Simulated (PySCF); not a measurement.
**C2H7GaOS (SMILES C[O][Ga]([CH3])[SH]): levels of theory compared**

Aim: a comparison of 6 runs (HF/3-21G, HF/pcseg-1, HF/def2-SVP, B3LYP/6-31G*, PBE0/def2-SVP) of C2H7GaOS. The job is set up through a Python script.

Program for the calculation: PySCF 2.14.0.

2 further runs of the same task are left out: 2 set aside as unsound or not needed.

**1. The structure to begin with**

C2H7GaOS: 12 atoms, total charge 0, spin state singlet. As SMILES, `C[O][Ga]([CH3])[SH]`. Geometry: relaxed at PBE0-D4/def2-TZVP. This is one conformer, not always the lowest.

Bond lengths: C1–O2 1.402 Å, O2–Ga3 1.787 Å, Ga3–C4 1.954 Å, Ga3–S5 2.195 Å, C1–H6 1.096 Å, C1–H7 1.096 Å, C1–H8 1.099 Å, C4–H9 1.092 Å, C4–H10 1.090 Å, C4–H11 1.092 Å, S5–H12 1.344 Å. Some angles: C1–O2–Ga3 123.2°, O2–Ga3–C4 122.5°, O2–Ga3–S5 111.1°, C4–Ga3–S5 126.3°, O2–C1–H6 110.1°, O2–C1–H7 110.1°, O2–C1–H8 113.5°, Ga3–C4–H9 110.2°, Ga3–C4–H10 110.7°, Ga3–C4–H11 110.2°.

**2. Energy and gradient at HF/3-21G (run 1)**

calc.py reads:

```python
from pyscf import gto

mol = gto.M(
    atom='''
C     -3.426829    -0.093163    -1.466616
O     -2.374252    -0.105069     0.965083
Ga     0.952233    -0.008693     1.542772
C      3.438168     0.128123    -1.183724
S      1.765949    -0.063495     5.610597
H     -4.550838    -1.807334    -1.764248
H     -4.684631     1.537292    -1.688470
H     -2.009157    -0.002079    -2.981799
H      3.151496     1.822830    -2.324930
H      5.351893     0.156280    -0.422732
H      3.236156    -1.513671    -2.416393
H     -0.704868    -0.155335     6.194522
''',
    basis='3-21g',
    max_memory=1860,
    verbose=3,
    unit='bohr',
    spin=0,
)

mf = mol.RHF()
mf.conv_tol = 1e-10
mf.kernel()
if not mf.converged:
    mf = mf.newton().run(mf.mo_coeff, mf.mo_occ)

e_tot = mf.e_tot
print('Final energy', e_tot)
grad = mf.nuc_grad_method().kernel()
dip = mf.dip_moment()
pop, q = mf.mulliken_pop()
```

Started as:

```sh
OMP_NUM_THREADS=1 python calc.py
```

Standard output:

```text
converged SCF energy = -2463.31440115553
Final energy -2463.3144011555337
[... 8 lines left out ...]
Dipole moment(X, Y, Z, Debye): -0.15803,  0.06587, -3.61083
[... 89 lines left out ...]
charge of   11H =      0.09266
```

Run time: 3.6 s. Hardware: 1 thread of Arm Neoverse V2, shared host; peak memory 0.15 GiB.

**3. Energy and forces at HF/pcseg-1 (run 2)**

geometry.xyz reads:

```xyz
12
C2H7GaOS
C     -1.813400    -0.049300    -0.776100
O     -1.256400    -0.055600     0.510700
Ga     0.503900    -0.004600     0.816400
C      1.819400     0.067800    -0.626400
S      0.934500    -0.033600     2.969000
H     -2.408200    -0.956400    -0.933600
H     -2.479000     0.813500    -0.893500
H     -1.063200    -0.001100    -1.577900
H      1.667700     0.964600    -1.230300
H      2.832100     0.082700    -0.223700
H      1.712500    -0.801000    -1.278700
H     -0.373000    -0.082200     3.278000
```

job.py reads:

```python
from pyscf import gto, scf

molecule = gto.Mole()
molecule.atom = 'geometry.xyz'
molecule.charge = 0
molecule.spin = 0
molecule.max_memory = 1860
molecule.basis = 'pcseg-1'
molecule.verbose = 3
molecule.build()

mf = scf.RHF(molecule)
mf.conv_tol = 1e-10
mf.kernel()
if not mf.converged:
    mf = mf.newton().run(mf.mo_coeff, mf.mo_occ)

e_tot = mf.e_tot
print(f'total energy: {e_tot:.8f} hartree')
grad = mf.nuc_grad_method().kernel()
dip = mf.dip_moment()
pop, q = mf.mulliken_pop()
```

Started as:

```sh
OMP_NUM_THREADS=1 python job.py
```

Standard output:

```text
converged SCF energy = -2475.18521381109
total energy: -2475.18521381 hartree
[... 8 lines left out ...]
Dipole moment(X, Y, Z, Debye):  0.31727,  0.06360, -2.71346
[... 135 lines left out ...]
charge of   11H =      0.13353
```

Wall time 26 s (1 thread of Arm Neoverse V2, shared host); peak memory 0.33 GiB.

Runs 3 to 5 aren't shown in full; the table further down has their settings and results.

**4. Energy and forces at PBE0/def2-SVP (run 6)**

input.xyz reads:

```xyz
12

C     -1.813400    -0.049300    -0.776100
O     -1.256400    -0.055600     0.510700
Ga     0.503900    -0.004600     0.816400
C      1.819400     0.067800    -0.626400
S      0.934500    -0.033600     2.969000
H     -2.408200    -0.956400    -0.933600
H     -2.479000     0.813500    -0.893500
H     -1.063200    -0.001100    -1.577900
H      1.667700     0.964600    -1.230300
H      2.832100     0.082700    -0.223700
H      1.712500    -0.801000    -1.278700
H     -0.373000    -0.082200     3.278000
```

job.py reads:

```python
# C[O][Ga]([CH3])[SH]
from pyscf import gto, dft

mol = gto.M(
    atom='input.xyz',
    max_memory=1860,
    charge=0,
    basis='def2-svp',
    verbose=3,
)

ks = dft.RKS(mol, xc='pbe0')
ks.grids.level = 5
ks.conv_tol = 1e-10
ks.kernel()
if not ks.converged:
    ks = ks.newton().run(ks.mo_coeff, ks.mo_occ)

e_tot = ks.e_tot
print('E = %.10f Eh' % e_tot)
grad = ks.nuc_grad_method().kernel()
ks.analyze()
```

Started as:

```sh
OMP_NUM_THREADS=1 python job.py
```

Standard output:

```text
converged SCF energy = -2477.69659718342
[... 16 lines left out ...]
MO #7   energy= -19.1919040661592  occ= 2
[... 14 lines left out ...]
MO #22  energy= -0.861180386914526 occ= 2
[... 14 lines left out ...]
MO #37  energy= -0.264419827518322 occ= 2
[... 14 lines left out ...]
MO #52  energy= 0.318566623891074  occ= 0
[... 14 lines left out ...]
MO #67  energy= 0.662975526210142  occ= 0
[... 14 lines left out ...]
MO #82  energy= 1.05825654658114   occ= 0
[... 14 lines left out ...]
MO #97  energy= 1.76518983406374   occ= 0
[... 14 lines left out ...]
MO #112 energy= 2.33546612794217   occ= 0
[... 14 lines left out ...]
MO #127 energy= 3.38819927122555   occ= 0
[... 13 lines left out ...]
Dipole moment(X, Y, Z, Debye):  0.25016,  0.05176, -2.21332
```

Run time: 74 s. Hardware: 1 thread of Arm Neoverse V2, shared host; peak memory 1.4 GiB.

**5. The series**

```csv
run,level,integration grid,Cartesian functions,energy (Eh),dipole moment (D),HOMO energy (eV),LUMO energy (eV),wall time
1,HF/3-21G,–,no,-2463.314401,3.61,-10.26,2.43,3.6 s
2,HF/pcseg-1,–,no,-2475.185214,2.73,-10.26,2.40,26 s
3,HF/def2-SVP,–,no,-2475.026861,2.48,-10.11,2.65,17 s
4,B3LYP/6-31G* (spherical functions),5,no,-2478.515866,2.42,-6.93,-0.51,66 s
5,B3LYP/6-31G* (Cartesian functions),5,yes,-2478.526578,2.42,-6.93,-0.49,70 s
6,PBE0/def2-SVP,5,no,-2477.696597,2.23,-7.20,-0.21,74 s
```

**6. Summary of results**

```
                       quantity           value
            run 6: total energy  -2477.69660 Eh
           run 6: dipole moment          2.23 D
             run 6: HOMO energy        -7.20 eV
             run 6: LUMO energy        -0.21 eV
           run 6: HOMO–LUMO gap         6.98 eV
run 6: largest force on an atom      0.555 eV/Å
```

What this shows: The dipole moment (its size) runs from 2.23 D (PBE0/def2-SVP) to 3.61 D (HF/3-21G). The two ends differ in method and basis. The HOMO–LUMO gap runs from 6.43 eV (B3LYP/6-31G*) to 12.77 eV (HF/def2-SVP). Totals of different functionals can't be ranked against each other. All runs together took 4.3 min, the longest 74 s.
